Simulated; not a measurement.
# GeAt2 (GeI2-type): response to moved atoms and strain

Aim: move atoms of GeAt2 (GeI2-type) or strain its cell, and read the forces, the stress and the rise in energy. The cell was built by placing the elements on the sites of a structure type; the runs don't test whether it is the stable form.

Program: an electronic-structure code. Level of theory: DFT LDA, scalar-relativistic, plane waves, PAW. These are calculated values, not measurements.

3 further runs of the same task are left out: 2 that didn't finish, 1 set aside as unsound or not needed.

## 1. The system as given

Symmetry: P-3m1, No. 164, trigonal system. The conventional cell has a = 4.246 Å, b = 4.246 Å, c = 6.770 Å, α = 90.00°, β = 90.00°, γ = 120.00°. Ge (site symmetry -3m) has 6 At at 3.04 Å as nearest neighbours. At (site symmetry 3m) has 3 Ge at 3.04 Å as nearest neighbours.

As a file:

```
Ge At
1.0
     4.24604    0.00000    0.00000
    -2.12302    3.67718    0.00000
     0.00000    0.00000    6.76956
Ge At
1 2
Direct
  0.00000 0.00000 0.00000
  0.33333 0.66667 0.26440
  0.66667 0.33333 0.73560
```

An earlier run at LDA left this cell at 35.232 Å³/atom and -0.02 GPa (6×6×4 mesh).

The changes: atom 3 (At) moved 0.02 Å along y; strain e1 = +0.01, atoms carried along.

## 2. Atom 3 (At) moved 0.02 Å along y

input.yaml

```yaml
crystal:
  lattice:
    - [4.2460376561, 1.0e-10, 0.0]
    - [-2.1230188281, 3.6771764755, 0.0]
    - [0.0, 0.0, 6.769558366]
  atoms:
    - { symbol: Ge, position: [0.0, 0.0, 0.0] }
    - { symbol: At, position: [0.3333333333, 0.6666666667, 0.2644028769] }
    - { symbol: At, position: [0.6693861445, 0.338772289, 0.7355971231] }
basis:
  ecutwfc: 600
  ecutrho_ratio: 5
kpoints:
  mp_grid: { grid: [6, 6, 4] }
hamiltonian:
  xc: lda
scf:
  occupations: { method: gaussian, width: 0.05 }
output:
  forces: true
  stress: true
  eigenvalues: true
  write_density: true
  write_potential: true
  elf: true
  volumetric_format: npy
```

On the command line:

```console
$ dft run input.yaml --threads 4 --pin off --max-ram 4096MiB --backend cpu --events-out ev --progress --plain --runs-dir out
```

Standard output:

```text
Warning: basis.ecutwfc = 600 eV is below the records' recommended 620 eV, and the density's cutoff is lower with it unless basis.ecutrho_ratio is high enough to keep the records' density cutoff: compare with a run at a higher cutoff
Warning: RAYON_NUM_THREADS=4 ignored (pool sized by the plan → 4); use --threads N
Engine: dft, aarch64-unknown-linux-gnu
Pseudopotentials: kind: paw
Pseudopotential: Ge, paw, valence charge 14, recommended cutoff 420 eV (normal), Ge.paw
Pseudopotential: At, paw, valence charge 25, recommended cutoff 620 eV (normal), At.paw
Functional definition: SPW92
  exchange = slater_x
  correlation = pw_c
Crystal: 3 atoms, lattice volume = 105.696 Å³
Basis set: ecut = 600 eV, 3561 PW (Γ)
Bands: 39, of which v1, the nominal top of the filled ones, is band 32 counted from 1 (31 counted from 0)
Symmetry: 2 space group operations
Space group: Cm (ITA 8), of the structure as read, at distance tolerance 4.7e-5 Å
k-points: 47 of 144 (time reversal used)
Non-local potential: Ge, projectors of the file, l = 0: 2, l = 1: 2, l = 2: 3, l = 3: 1
Non-local potential: At, projectors of the file, l = 0: 3, l = 1: 3, l = 2: 3, l = 3: 2
PAW form: soft (Blöchl's): semilocal exchange-correlation on the pseudo side does not see the compensation charge
PAW frozen core: Ge, regenerated for the run's functional, and the local potential with it (the file was generated under x = pbe(κ = 0.804, μ = 0.2195149727645171), c = pbe(β = 0.06672455060314922))
PAW frozen core: At, regenerated for the run's functional, and the local potential with it (the file was generated under x = pbe(κ = 0.804, μ = 0.2195149727645171), c = pbe(β = 0.06672455060314922))
PAW one-centre angular grid: Ge, 590 points (default); XC on 64 Gauss nodes
PAW one-centre angular grid: At, 590 points (default); XC on 64 Gauss nodes
Initial density: superposition of atomic densities (chi_scale 0.1, normalization cell, long waves kept (reshape's long-wave potential 0.04 eV rms))
Initial wavefunctions: pseudopotential atomic-orbital guess
Functional: x = slater, c = lda
SCF iter   1: F=—  HF=-39070.084990 eV  |F-HF|=—  |Δ(HF+E_count)|=         —  Δρ=1.37e-2  dr2=6.65e-1  ethr=3.10e-3  ⟨swp⟩=7.0  Hψ=7174  notcnv=0
preconditioner: auto → Resta (q_TF=auto, 2.509 Å⁻¹)  ε∞=3.0  [insulator: Δε(μ)=0.827 eV  Ē_g=10.724 eV  σ=0.050 eV  W_gap=1.00  n_scr=22 (ndim 8)  ℏωp=15.3 eV  f_vac=0.070  D(μ)=0.00/eV (n_scr^D=0)  ε∞_Penn≈3.0]
SCF iter   2: F=—  HF=-39069.948512 eV  |F-HF|=—  |Δ(HF+E_count)|=   1.36e-1  Δρ=5.31e-3  dr2=2.18e-2  ethr=1.04e-3  ⟨swp⟩=3.0  Hψ=2670  notcnv=0  defer=119
SCF iter   3: F=—  HF=-39069.944868 eV  |F-HF|=—  |Δ(HF+E_count)|=   3.64e-3  Δρ=2.81e-3  dr2=6.22e-3  ethr=3.41e-5  ⟨swp⟩=2.0  Hψ=2304  notcnv=0  defer=119
SCF iter   4: F=—  HF=-39069.944472 eV  |F-HF|=—  |Δ(HF+E_count)|=   3.96e-4  Δρ=6.50e-4  dr2=3.30e-4  ethr=9.72e-6  ⟨swp⟩=2.0  Hψ=2326  notcnv=0  defer=119
SCF iter   5: F=—  HF=-39069.944347 eV  |F-HF|=—  |Δ(HF+E_count)|=   1.25e-4  Δρ=1.64e-4  dr2=2.37e-5  ethr=5.16e-7  ⟨swp⟩=2.0  Hψ=2372  notcnv=0  defer=119
SCF iter   6: F=—  HF=-39069.944195 eV  |F-HF|=—  |Δ(HF+E_count)|=   1.53e-4  Δρ=4.42e-5  dr2=1.89e-6  ethr=3.70e-8  ⟨swp⟩=2.0  Hψ=2404  notcnv=0  defer=119
SCF iter   7: F=—  HF=-39069.944195 eV  |F-HF|=—  |Δ(HF+E_count)|=   7.85e-7  Δρ=9.45e-6  dr2=1.23e-7  ethr=2.96e-9  ⟨swp⟩=2.1  Hψ=2303  notcnv=0  defer=119
SCF iter   8: F=-39069.944196 eV  HF=-39069.944196 eV  |F-HF|=9.75e-10  |Δ(HF+E_count)|=   8.83e-8  Δρ=2.47e-6  dr2=5.88e-9  ethr=1.56e-10  ⟨swp⟩=16.1  Hψ=13355  notcnv=0
SCF 1 converged in 8 iterations: F = -39069.944196 eV  dr2 = 5.88e-9
SCF converged after 8 iterations
Free energy (F): -39069.944196 eV
Harris-Foulkes:  -39069.944196 eV  (|F-HF|=9.75e-10)
Internal energy: -39069.944196 eV  (E = F + TS)
E sigma→0 (E₀):  -39069.944196 eV
Fermi energy:    8.954078 eV
--- Per-component energies (eV) ---
  E_band       = -2553.330086
  E_kinetic    = 1858.160686
  E_local      = -18649.108383  (includes V_loc(G=0)·N_el)
  E_nonlocal   = 4450.553951
  E_hartree    = 6303.538515
  E_xc         = -589.825794
  E_vxc        = -670.390064  (∫ρ·V_xc dr)
  E_paw        = -23711.754174  (= ΣΔE_a)
  E_vpaw       = -2149.625825  (= ΣTr[D̂ρ^β])
  E_aug_tail   = -0.000084  (compensation charges beyond the density's cutoff)
  E_ewald      = -8734.955395
  E_core_change = 3.446483  (= ΣΔE_core)
  E_smearing   = -0.000000  (= −TS)
  E_closure    = 0.000000  (closes the sum)
  Σ components = -39069.944196   (vs F -39069.944196, Δ=0.00e0)
--- Forces (eV/Å), atoms counted from 1 ---
  atom   1  Ge    -0.00000000     0.01502993     0.00083871
  atom   2  At    -0.00000000     0.02850743     0.00007749
  atom   3  At     0.00000000    -0.04353780    -0.00091625
  max |Σ_I F_I| component: 4.45e-7 eV/Å
--- Stress (GPa, compression-positive) ---
       -0.107113      -0.000000      -0.000000
       -0.000000       0.063910       0.169667
       -0.000000       0.169667      -0.020226
  P = ⅓ Tr σ = -0.0211 GPa (-0.211 kbar)
--- Band table (eV; the first three rows and the last of 47) ---
  k-point 0: bands = ["-172.6597", "-172.6597", "-102.8661", "-102.8661", "-102.8559", "-102.8555", "-102.8539", "-102.8536", "-25.9151", "-25.9147", "-25.9144", "-25.9133", "-25.9099", "-25.9094", "-25.9019", "-25.9019", "-25.9012", "-25.9011", "-16.1195", "-16.1192", "-16.1155", "-16.1131", "-16.1127", "-6.8253", "-6.1310", "0.6283", "6.6014", "7.2134", "7.2631", "7.2854", "7.3292", "7.3385", "10.1718", "10.8010", "10.8459", "13.9248", "14.9927", "15.0617", "15.8003"]
  k-point 1: bands = ["-172.6597", "-172.6597", "-102.8661", "-102.8661", "-102.8559", "-102.8555", "-102.8539", "-102.8536", "-25.9148", "-25.9144", "-25.9142", "-25.9134", "-25.9103", "-25.9098", "-25.9020", "-25.9020", "-25.9011", "-25.9009", "-16.1195", "-16.1192", "-16.1155", "-16.1131", "-16.1127", "-6.7410", "-6.2435", "0.7797", "5.9134", "7.1071", "7.1384", "7.4905", "7.4979", "7.9480", "9.8466", "10.6644", "10.7084", "14.0080", "14.9641", "15.4553", "15.4740"]
  k-point 2: bands = ["-172.6597", "-172.6597", "-102.8661", "-102.8661", "-102.8559", "-102.8555", "-102.8539", "-102.8536", "-25.9144", "-25.9140", "-25.9139", "-25.9137", "-25.9107", "-25.9102", "-25.9020", "-25.9020", "-25.9009", "-25.9008", "-16.1195", "-16.1192", "-16.1155", "-16.1131", "-16.1127", "-6.5731", "-6.4389", "0.9434", "5.4733", "7.0529", "7.0845", "7.5915", "7.5988", "8.4552", "9.4529", "10.5315", "10.5748", "13.7968", "15.2347", "15.2515", "16.0743"]
  k-point 46: bands = ["-172.6597", "-172.6597", "-102.8661", "-102.8661", "-102.8559", "-102.8555", "-102.8539", "-102.8536", "-25.9162", "-25.9145", "-25.9139", "-25.9112", "-25.9107", "-25.9097", "-25.9009", "-25.9004", "-25.8986", "-25.8981", "-16.1228", "-16.1197", "-16.1143", "-16.1126", "-16.1115", "-6.1630", "-6.0152", "0.4219", "4.0320", "5.0592", "5.3601", "6.3162", "7.0370", "7.9403", "10.8021", "11.3436", "11.9660", "13.4942", "15.8228", "16.2285", "16.8913"]
```

Run time: 14 s. Hardware: 4 threads of Arm Neoverse N1, shared host; peak memory 0.59 GiB.

Read off: volume 35.232 Å³/atom, pressure -0.02 GPa, gap on the mesh 1.00 eV.

Forces on the atoms, as numbers:

```csv
atom,x (eV/Å),y (eV/Å),z (eV/Å)
Ge1,0.000,0.015,0.001
At2,0.000,0.029,0.000
At3,0.000,-0.044,-0.001
```

Axes a, b and c in the maps are those of this run's conventional cell (a, b, c = 7.354, 4.246, 6.770 Å).

Density in a lattice plane of the grid's cell (edges 7.35 and 6.77 Å, at 0.000 of the third edge), which holds Ge and At.

Values in e/Å³, 12 rows by 12 columns:
```
 3.57  0.67  0.13  0.04  0.03  0.04  0.10  0.26  0.38  0.28  0.23  0.69
 0.23  0.16  0.08  0.04  0.02  0.05  0.23  1.29  4.84  1.34  0.31  0.20
 0.06  0.06  0.06  0.04  0.03  0.06  0.36  5.81 31.11  6.11  0.41  0.09
 0.03  0.03  0.04  0.03  0.02  0.05  0.28  2.59 12.62  2.69  0.30  0.05
 0.01  0.02  0.03  0.03  0.03  0.04  0.12  0.42  0.75  0.42  0.11  0.03
 0.02  0.02  0.04  0.08  0.11  0.08  0.06  0.09  0.11  0.08  0.04  0.02
 0.01  0.03  0.12  0.43  0.75  0.40  0.11  0.04  0.03  0.03  0.03  0.02
 0.03  0.06  0.31  2.94 12.59  2.36  0.26  0.05  0.02  0.03  0.04  0.03
 0.06  0.09  0.43  6.77 31.04  5.22  0.34  0.06  0.03  0.04  0.06  0.06
 0.23  0.20  0.33  1.42  4.83  1.21  0.22  0.05  0.02  0.04  0.08  0.16
 3.57  0.69  0.23  0.28  0.38  0.25  0.10  0.04  0.03  0.04  0.13  0.67
56.19  2.17  0.20  0.08  0.08  0.07  0.08  0.07  0.08  0.08  0.20  2.17
```
Columns run along the first of these edges and rows up along the second, over one cell in 12 and 12 even steps from the bottom left corner. Atoms in the plane (fractional): Ge at (0.00, 0.00), At at (0.67, 0.74), At at (0.33, 0.26).

ELF in the same plane.

Values, 12 rows by 12 columns:
```
0.24 0.43 0.28 0.05 0.03 0.05 0.29 0.57 0.56 0.56 0.41 0.44
0.39 0.32 0.12 0.04 0.02 0.15 0.59 0.40 0.46 0.41 0.55 0.35
0.09 0.09 0.07 0.05 0.03 0.24 0.61 0.46 0.06 0.45 0.59 0.21
0.03 0.05 0.05 0.04 0.02 0.18 0.64 0.44 0.37 0.44 0.63 0.20
0.01 0.02 0.03 0.04 0.04 0.06 0.44 0.61 0.50 0.61 0.54 0.09
0.01 0.02 0.10 0.36 0.51 0.29 0.08 0.31 0.51 0.35 0.10 0.02
0.01 0.10 0.56 0.61 0.50 0.62 0.42 0.05 0.05 0.04 0.03 0.02
0.03 0.22 0.63 0.44 0.37 0.43 0.64 0.16 0.02 0.04 0.05 0.04
0.09 0.22 0.58 0.45 0.06 0.46 0.62 0.22 0.03 0.05 0.07 0.09
0.39 0.35 0.56 0.41 0.46 0.40 0.59 0.13 0.02 0.05 0.12 0.32
0.24 0.44 0.42 0.56 0.56 0.56 0.28 0.05 0.03 0.05 0.29 0.43
0.19 0.28 0.37 0.18 0.27 0.15 0.07 0.16 0.27 0.18 0.37 0.29
```
Columns run along the first of these edges and rows up along the second, over one cell in 12 and 12 even steps from the bottom left corner. Atoms in the plane (fractional): Ge at (0.00, 0.00), At at (0.67, 0.74), At at (0.33, 0.26).

Both are smooth fields of the valence electrons: close to the nuclei they are not physical.

Outside the cores ELF peaks at 0.66 beside At, off the lines to its neighbours, 1.3 Å from At; 0.60 on the At–Ge line, 1.3 Å from At; 0.49 in the shell around At, 0.6 Å from At.

## 3. Strain e1 = +0.01, atoms carried along

input.yaml

```yaml
crystal:
  lattice:
    - [4.2884980326, 1.0e-10, 0.0]
    - [-2.1442490164, 3.6771764755, 0.0]
    - [0.0, 0.0, 6.769558366]
  atoms:
    - { symbol: Ge, position: [0.0, 0.0, 0.0] }
    - { symbol: At, position: [0.3333333333, 0.6666666667, 0.2644028769] }
    - { symbol: At, position: [0.6666666667, 0.3333333333, 0.7355971231] }
basis:
  ecutwfc: 600
  ecutrho_ratio: 5
kpoints:
  mp_grid: { grid: [6, 6, 4] }
hamiltonian:
  xc: lda
scf:
  occupations: { method: gaussian, width: 0.05 }
output:
  forces: true
  stress: true
  eigenvalues: true
```

On the command line:

```console
$ dft run input.yaml --threads 4 --pin off --max-ram 4096MiB --backend cpu --events-out ev --progress --plain --runs-dir out
```

Standard output:

```text
Warning: basis.ecutwfc = 600 eV is below the records' recommended 620 eV, and the density's cutoff is lower with it unless basis.ecutrho_ratio is high enough to keep the records' density cutoff: compare with a run at a higher cutoff
Warning: RAYON_NUM_THREADS=4 ignored (pool sized by the plan → 4); use --threads N
[... 7 set-up lines as earlier in the session ...]
Crystal: 3 atoms, lattice volume = 106.753 Å³
Basis set: ecut = 600 eV, 3569 PW (Γ)
Bands: 39, of which v1, the nominal top of the filled ones, is band 32 counted from 1 (31 counted from 0)
Symmetry: 4 space group operations
Space group: C2/m (ITA 12), of the structure as read, at distance tolerance 4.7e-5 Å
k-points: 47 of 144
[... 10 set-up lines as earlier in the session ...]
SCF iter   1: F=—  HF=-39070.075304 eV  |F-HF|=—  |Δ(HF+E_count)|=         —  Δρ=1.34e-2  dr2=6.30e-1  ethr=3.10e-3  ⟨swp⟩=7.0  Hψ=7151  notcnv=0
preconditioner: auto → Resta (q_TF=auto, 2.505 Å⁻¹)  ε∞=3.0  [insulator: Δε(μ)=0.838 eV  Ē_g=10.685 eV  σ=0.050 eV  W_gap=1.00  n_scr=22 (ndim 8)  ℏωp=15.2 eV  f_vac=0.074  D(μ)=0.00/eV (n_scr^D=0)  ε∞_Penn≈3.0]
SCF iter   2: F=—  HF=-39069.946544 eV  |F-HF|=—  |Δ(HF+E_count)|=   1.29e-1  Δρ=5.28e-3  dr2=2.16e-2  ethr=9.84e-4  ⟨swp⟩=3.0  Hψ=2672  notcnv=0  defer=120
SCF iter   3: F=—  HF=-39069.943085 eV  |F-HF|=—  |Δ(HF+E_count)|=   3.46e-3  Δρ=2.79e-3  dr2=6.15e-3  ethr=3.38e-5  ⟨swp⟩=2.0  Hψ=2304  notcnv=0  defer=73
automatic band count: iteration 3 solves 38 bands in place of 39: the levels show a gap, and the empty bands left out lie too high to hold charge; the band table lists the bands solved (type scf.n_extra_bands for more)
SCF iter   4: F=—  HF=-39069.942739 eV  |F-HF|=—  |Δ(HF+E_count)|=   3.45e-4  Δρ=6.40e-4  dr2=3.17e-4  ethr=9.61e-6  ⟨swp⟩=2.0  Hψ=2297  notcnv=0  defer=73
SCF iter   5: F=—  HF=-39069.942609 eV  |F-HF|=—  |Δ(HF+E_count)|=   1.31e-4  Δρ=1.63e-4  dr2=2.31e-5  ethr=4.96e-7  ⟨swp⟩=2.0  Hψ=2371  notcnv=0  defer=73
SCF iter   6: F=—  HF=-39069.942456 eV  |F-HF|=—  |Δ(HF+E_count)|=   1.53e-4  Δρ=4.30e-5  dr2=1.82e-6  ethr=3.60e-8  ⟨swp⟩=2.1  Hψ=2456  notcnv=0  defer=73
SCF iter   7: F=—  HF=-39069.942456 eV  |F-HF|=—  |Δ(HF+E_count)|=   7.58e-7  Δρ=9.38e-6  dr2=1.24e-7  ethr=2.85e-9  ⟨swp⟩=2.1  Hψ=2372  notcnv=0  defer=73
SCF iter   8: F=-39069.942457 eV  HF=-39069.942457 eV  |F-HF|=1.26e-9  |Δ(HF+E_count)|=   8.81e-8  Δρ=2.41e-6  dr2=5.66e-9  ethr=1.56e-10  ⟨swp⟩=11.1  Hψ=7761  notcnv=0
SCF 1 converged in 8 iterations: F = -39069.942457 eV  dr2 = 5.66e-9
SCF converged after 8 iterations
Free energy (F): -39069.942457 eV
Harris-Foulkes:  -39069.942457 eV  (|F-HF|=1.26e-9)
Internal energy: -39069.942457 eV  (E = F + TS)
E sigma→0 (E₀):  -39069.942457 eV
Fermi energy:    8.778429 eV
--- Per-component energies (eV) ---
  E_band       = -2561.868374
  E_kinetic    = 1857.800306
  E_local      = -18696.877928  (includes V_loc(G=0)·N_el)
  E_nonlocal   = 4450.475725
  E_hartree    = 6323.239551
  E_xc         = -589.631044
  E_vxc        = -670.136832  (∫ρ·V_xc dr)
  E_paw        = -23711.741001  (= ΣΔE_a)
  E_vpaw       = -2149.610886  (= ΣTr[D̂ρ^β])
  E_aug_tail   = -0.000084  (compensation charges beyond the density's cutoff)
  E_ewald      = -8706.654464
  E_core_change = 3.446483  (= ΣΔE_core)
  E_smearing   = -0.000000  (= −TS)
  E_closure    = -0.000000  (closes the sum)
  Σ components = -39069.942457   (vs F -39069.942457, Δ=0.00e0)
--- Forces (eV/Å), atoms counted from 1 ---
  atom   1  Ge     0.00000000     0.00000000     0.00000000
  atom   2  At    -0.00000000     0.02704606    -0.03660074
  atom   3  At     0.00000000    -0.02704606     0.03660074
  max |Σ_I F_I| component: 0.00e0 eV/Å
--- Stress (GPa, compression-positive) ---
       -0.629908      -0.000000      -0.000000
       -0.000000      -0.173282       0.169843
       -0.000000       0.169843      -0.287148
  P = ⅓ Tr σ = -0.3634 GPa (-3.634 kbar)
--- Band table (eV; the first three rows and the last of 47) ---
  k-point 0: bands = ["-172.7912", "-172.7912", "-102.9965", "-102.9965", "-102.9871", "-102.9870", "-102.9856", "-102.9856", "-26.0447", "-26.0446", "-26.0437", "-26.0430", "-26.0403", "-26.0397", "-26.0329", "-26.0326", "-26.0323", "-26.0319", "-16.2796", "-16.2785", "-16.2755", "-16.2731", "-16.2727", "-6.9275", "-6.2463", "0.5111", "6.4402", "7.0713", "7.0929", "7.1525", "7.1727", "7.1930", "9.9933", "10.6268", "10.6882", "13.7423", "14.8350", "14.9379"]
  k-point 1: bands = ["-172.7912", "-172.7912", "-102.9965", "-102.9965", "-102.9871", "-102.9870", "-102.9856", "-102.9856", "-26.0444", "-26.0443", "-26.0435", "-26.0430", "-26.0408", "-26.0401", "-26.0330", "-26.0325", "-26.0324", "-26.0317", "-16.2796", "-16.2784", "-16.2755", "-16.2731", "-16.2727", "-6.8443", "-6.3566", "0.6555", "5.7980", "6.9522", "6.9833", "7.3156", "7.3541", "7.7883", "9.6688", "10.4896", "10.5495", "13.8476", "14.8122", "15.2415"]
  k-point 2: bands = ["-172.7912", "-172.7912", "-102.9965", "-102.9965", "-102.9870", "-102.9870", "-102.9856", "-102.9856", "-26.0439", "-26.0439", "-26.0436", "-26.0429", "-26.0413", "-26.0405", "-26.0331", "-26.0327", "-26.0322", "-26.0315", "-16.2796", "-16.2784", "-16.2755", "-16.2731", "-16.2727", "-6.6777", "-6.5497", "0.8111", "5.3783", "6.8985", "6.9294", "7.4162", "7.4552", "8.2763", "9.2805", "10.3561", "10.4149", "13.6512", "15.0180", "15.1387"]
  k-point 46: bands = ["-172.7912", "-172.7912", "-102.9965", "-102.9965", "-102.9871", "-102.9871", "-102.9856", "-102.9856", "-26.0452", "-26.0447", "-26.0438", "-26.0409", "-26.0404", "-26.0402", "-26.0320", "-26.0316", "-26.0296", "-26.0295", "-16.2825", "-16.2790", "-16.2742", "-16.2727", "-16.2717", "-6.2921", "-6.1428", "0.2930", "3.9447", "4.9399", "5.2562", "6.2103", "6.9263", "7.8010", "10.6444", "11.2114", "11.8298", "13.3624", "15.6938", "16.0640"]
```

Run time: 6.7 s. Hardware: 4 threads of Arm Neoverse N1, shared host; peak memory 0.62 GiB.

Result: volume 35.584 Å³/atom, pressure -0.36 GPa, mesh gap 1.00 eV.

Forces on the atoms, as numbers:

```csv
atom,x (eV/Å),y (eV/Å),z (eV/Å)
At2,0.000,0.027,-0.037
At3,0.000,-0.027,0.037
```

## 4. Results

| change | change of free energy (meV/atom) | largest force (eV/Å) | largest change of stress (GPa) |
| --- | --- | --- | --- |
| atom 3 (At) moved 0.02 Å along y | 0.14 | 0.044 | 0.17 |
| strain e1 = +0.01, atoms carried along | 0.72 | 0.046 | 0.61 |

Moving atom 3 by 0.02 Å meets a restoring force of 0.044 eV/Å along the move, a force constant of about 2.2 eV/Å². The strain e1 = +0.01 changes that stress component by -0.61 GPa (compression positive), a ratio of 61 GPa; that is a secant over a finite strain with the atoms carried along, not the elastic constant. No change lowers the energy by more than 0.5 meV/atom; other distortions weren't tried. Spin–orbit coupling is left out, though the cell holds At; in elements this heavy it can shift levels and gaps by tenths of an eV.

These are semilocal Kohn-Sham gaps, which aren't the measured quantity. Such gaps usually fall short of the measured ones; spin-orbit coupling, left out here, narrows gaps with At, so the two errors partly cancel.
